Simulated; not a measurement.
# NaH3C4O5: loss of molecules

Computed with an electronic-structure code (DFT PBE+D3(BJ), scalar-relativistic, plane waves, PAW, unless a step's input says otherwise).

## Step 1: Starting point

It takes space group Pc (No. 7, monoclinic). Conventional cell: a = 3.660 Å, b = 8.147 Å, c = 9.418 Å, α = 90.00°, β = 98.21°, γ = 90.00°. Na (site symmetry 1) has 5 O at 2.35 to 2.48 Å as nearest neighbours. H (site symmetry 1) is surrounded by 1 O at 0.99 Å. H (site symmetry 1) has 1 O at 0.98 Å as nearest neighbours. H (site symmetry 1) has 1 O at 1.07 Å as nearest neighbours. Around C (site symmetry 1) lie 1 O at 1.26 Å and 1 C at 1.44 Å. C (site symmetry 1) has 1 O at 1.30 Å and 2 C at 1.44 to 1.45 Å as nearest neighbours. Around C (site symmetry 1) lie 1 O at 1.25 Å. C (site symmetry 1) is surrounded by 1 O at 1.23 Å.

Coordinates:

```
Na H C O
1.0
     3.66048    0.00000   -0.00590
     0.00000    8.14715    0.00000
    -1.33049    0.00000    9.32363
Na H C O
2 6 8 10
Direct
  0.46826 0.13655 0.35382
  0.46826 0.86345 0.85382
  0.92234 0.03612 0.13311
  0.92234 0.96388 0.63311
  0.88721 0.22773 0.12853
  0.88721 0.77227 0.62853
  0.72327 0.49479 0.97660
  0.72327 0.50521 0.47660
  0.32080 0.55409 0.28028
  0.32080 0.44591 0.78028
  0.07442 0.55913 0.14649
  0.07442 0.44087 0.64649
  0.08474 0.73731 0.13988
  0.08474 0.26269 0.63988
  0.33197 0.73886 0.28312
  0.33197 0.26114 0.78312
  0.91263 0.13421 0.19454
  0.91263 0.86579 0.69454
  0.47222 0.44144 0.36024
  0.47222 0.55856 0.86024
  0.90742 0.44500 0.06479
  0.90742 0.55500 0.56479
  0.95104 0.84321 0.05121
  0.95104 0.15679 0.55121
  0.47938 0.84376 0.36570
  0.47938 0.15624 0.86570
```

This cell was relaxed beforehand with the same method: volume 10.69 Å³/atom, gap on the mesh 2.68 eV.

Reference energy of this cell: -10750.2248 eV (26 atoms, 6×4×2 mesh, zero smearing).

## Step 2: Case: all H2O taken out

What is left holds 2 Na, 2 H, 8 C, 8 O; the cell stays neutral.

The cell holds 2 Na, 2 H, 8 C, 8 O: a = 3.660 Å, b = 8.147 Å, c = 9.418 Å, α = 90.00°, β = 98.21°, γ = 90.00°.

## Step 3: Nothing relaxed

The input, input.yaml:

```yaml
crystal:
  lattice:
    - [3.6604837402, 0.0, -0.0058962042]
    - [0.0, 8.1471514246, 0.0]
    - [-1.3304930512, 0.0, 9.3236321436]
  atoms:
    - { symbol: Na, position: [0.4682574009, 0.1365457965, 0.3538182205] }
    - { symbol: Na, position: [0.4682574009, 0.8634542035, 0.8538182205] }
    - { symbol: H, position: [0.7232731305, 0.4947852463, 0.9765976999] }
    - { symbol: H, position: [0.7232731305, 0.5052147537, 0.4765976999] }
    - { symbol: C, position: [0.3208008958, 0.5540873267, 0.2802778502] }
    - { symbol: C, position: [0.3208008958, 0.4459126733, 0.7802778502] }
    - { symbol: C, position: [0.0744212285, 0.559128937, 0.1464882571] }
    - { symbol: C, position: [0.0744212285, 0.440871063, 0.6464882571] }
    - { symbol: C, position: [0.0847440615, 0.7373065959, 0.1398847119] }
    - { symbol: C, position: [0.0847440615, 0.2626934041, 0.6398847119] }
    - { symbol: C, position: [0.331971009, 0.7388627601, 0.2831152585] }
    - { symbol: C, position: [0.331971009, 0.2611372399, 0.7831152585] }
    - { symbol: O, position: [0.4722150529, 0.4414401944, 0.3602402004] }
    - { symbol: O, position: [0.4722150529, 0.5585598056, 0.8602402004] }
    - { symbol: O, position: [0.9074196016, 0.4449970315, 0.064785428] }
    - { symbol: O, position: [0.9074196016, 0.5550029685, 0.564785428] }
    - { symbol: O, position: [0.9510377977, 0.8432092432, 0.0512069351] }
    - { symbol: O, position: [0.9510377977, 0.1567907568, 0.5512069351] }
    - { symbol: O, position: [0.4793815947, 0.8437623294, 0.3656967138] }
    - { symbol: O, position: [0.4793815947, 0.1562376706, 0.8656967138] }
basis:
  ecutwfc: 420
kpoints:
  mp_grid: { grid: [6, 4, 2] }
hamiltonian:
  xc: pbe
  dispersion: d3bj
scf:
  occupations: { method: gaussian, width: 0.02 }
output:
  forces: true
  stress: true
  eigenvalues: true
```

Launch:

```console
$ dft run input.yaml --threads 4 --pin off --max-ram 9216MiB --backend cpu --events-out ev --progress --plain --runs-dir out
```

What time and memory should one allow on 4 threads of Arm Neoverse V2, shared host?

About 8.9 s, with a peak of 0.86 GiB.
